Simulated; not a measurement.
Run this with the DFT code, driven from Python and show what comes out.

Script `c2h5fsn_opt.py`:
```python
"""Geometry optimisation of C2H5FSn."""

import dft as az
import numpy as np

params = {
    "basis": "def2-SVP",
    "functional": "pbe",
}

GEOMETRY = """
F    -1.49180   -0.84710    0.94370
C    -0.36470   -0.08890    0.83620
C    -0.45600    0.99620   -0.16790
Sn    0.89990   -0.61570   -0.90480
H     0.17850    0.14750    1.76050
H    -1.40220    1.11320   -0.66970
H     0.16430    1.90990    0.14040
H     0.06740   -1.98620   -1.63830
H     2.49310   -0.67520   -0.31720
"""

system = az.Crystal.molecule()
for line in GEOMETRY.strip().splitlines():
    symbol, *xyz = line.split()
    system = system.atom(symbol, [float(v) for v in xyz])

calc = system.calculation().basis(gaussian=params["basis"]).functional(params["functional"])
symbols = [site.symbol for site in system.cartesian_sites]
start = np.array([site.position_ang for site in system.cartesian_sites], dtype=float)
def progress(event):
    if event["event"] == "relax_step":
        row = event["data"]
        print(f"step {row['step']:3d}  E = {row['lagrangian_ev']:.6f} eV  max force {row['allowed_force_max_ev_ang']:.4f} eV/A")


rep = calc.relax(force_tolerance=0.02).session().plan().execute(on_event=progress).report
end = np.array(rep["positions_ang"])

print("reference energy %16.6f eV" % rep["reference_energy_ev"])
print("total energy     %16.6f eV" % rep["free_energy_ev"])
print("occupied (up, down):", rep["n_occupied"], " virtual:", rep["n_virtual"], " frozen:", rep["n_frozen"])

print("bond        before    after (A)")
for i, j in [(0, 1), (1, 2), (1, 3), (1, 4), (2, 3), (2, 5), (2, 6), (3, 7), (3, 8)]:
    d0, d1 = (np.linalg.norm(xyz[i] - xyz[j]) for xyz in (start, end))
    print(f"{symbols[i]}{i}-{symbols[j]}{j}".ljust(10), f"{d0:8.4f} {d1:8.4f}")

charges = rep["charge_distribution"]
print("dipole moment", round(4.803205 * float(np.linalg.norm(charges["dipole_moment_e_ang"])), 3), "D")
print("Mulliken:", [(s, round(q, 3)) for s, q in zip(symbols, charges["mulliken_charges_e"])])
with open("c2h5fsn_opt.xyz", "w") as handle:
    handle.write(f"{len(symbols)}\nrelaxed C2H5FSn\n")
    handle.writelines(f"{s:2s} {x:11.6f} {y:11.6f} {z:11.6f}\n" for s, (x, y, z) in zip(symbols, end))
```

```console
$ python c2h5fsn_opt.py
step   1  E = -10691.693436 eV  max force 2.1065 eV/A
step   2  E = -10691.868651 eV  max force 0.4865 eV/A
step   3  E = -10691.913195 eV  max force 0.3782 eV/A
step   4  E = -10692.011558 eV  max force 0.8962 eV/A
step   5  E = -10692.242684 eV  max force 1.2827 eV/A
step   6  E = -10692.509485 eV  max force 1.2434 eV/A
step   7  E = -10692.609256 eV  max force 1.6608 eV/A
step   8  E = -10692.628122 eV  max force 2.3253 eV/A
step   9  E = -10692.705552 eV  max force 0.2675 eV/A
step  10  E = -10692.707735 eV  max force 0.3022 eV/A
step  11  E = -10692.720230 eV  max force 0.2351 eV/A
step  12  E = -10692.725065 eV  max force 0.0791 eV/A
step  13  E = -10692.727937 eV  max force 0.0749 eV/A
step  14  E = -10692.728661 eV  max force 0.0734 eV/A
step  15  E = -10692.729201 eV  max force 0.0797 eV/A
step  16  E = -10692.729740 eV  max force 0.0321 eV/A
step  17  E = -10692.729857 eV  max force 0.0120 eV/A
reference energy    -10692.729892 eV
total energy        -10692.729892 eV
occupied (up, down): [24, 24]  virtual: [69, 69]  frozen: 0
bond        before    after (A)
F0-C1        1.3626   1.3289
C1-C2        1.4812   1.3719
C1-Sn3       2.2154   2.8521
C1-H4        1.0979   1.1030
C2-Sn3       2.2315   2.5397
C2-H5        1.0774   1.1002
C2-H6        1.1466   1.0994
Sn3-H7       1.7633   1.7928
Sn3-H8       1.6991   1.8002
dipole moment 2.148 D
Mulliken: [('F', -0.126), ('C', 0.147), ('C', -0.165), ('Sn', 0.104), ('H', 0.078), ('H', 0.097), ('H', 0.104), ('H', -0.109), ('H', -0.129)]
```

`c2h5fsn_opt.xyz`, as written:
```text
9
relaxed C2H5FSn
F    -1.639786   -0.817253    0.895125
C    -0.553914   -0.053936    0.830927
C    -0.467002    0.998126   -0.045344
Sn    0.967055   -0.464691   -1.546603
H     0.218311   -0.322105    1.571484
H    -1.341342    1.283087   -0.649218
H     0.334014    1.736697    0.101174
H     0.291382   -1.976435   -0.859354
H     2.279782   -0.429790   -0.315291
```

The settings weren't tested for convergence. The end point is the stationary point reached from this start; no frequency run checks that it is a minimum, and the basis set is modest. def2 sets replace the cores of elements past krypton by effective core potentials. The bonding changed during the relaxation, so the end is another isomer than the start names. The whole script took 21 s on 1 thread of AMD EPYC 9R45 96-Core Processor (Zen 5) (shared host), peak memory 0.21 GiB.

(Lines on the test bed's own set-up are left out of the output.)
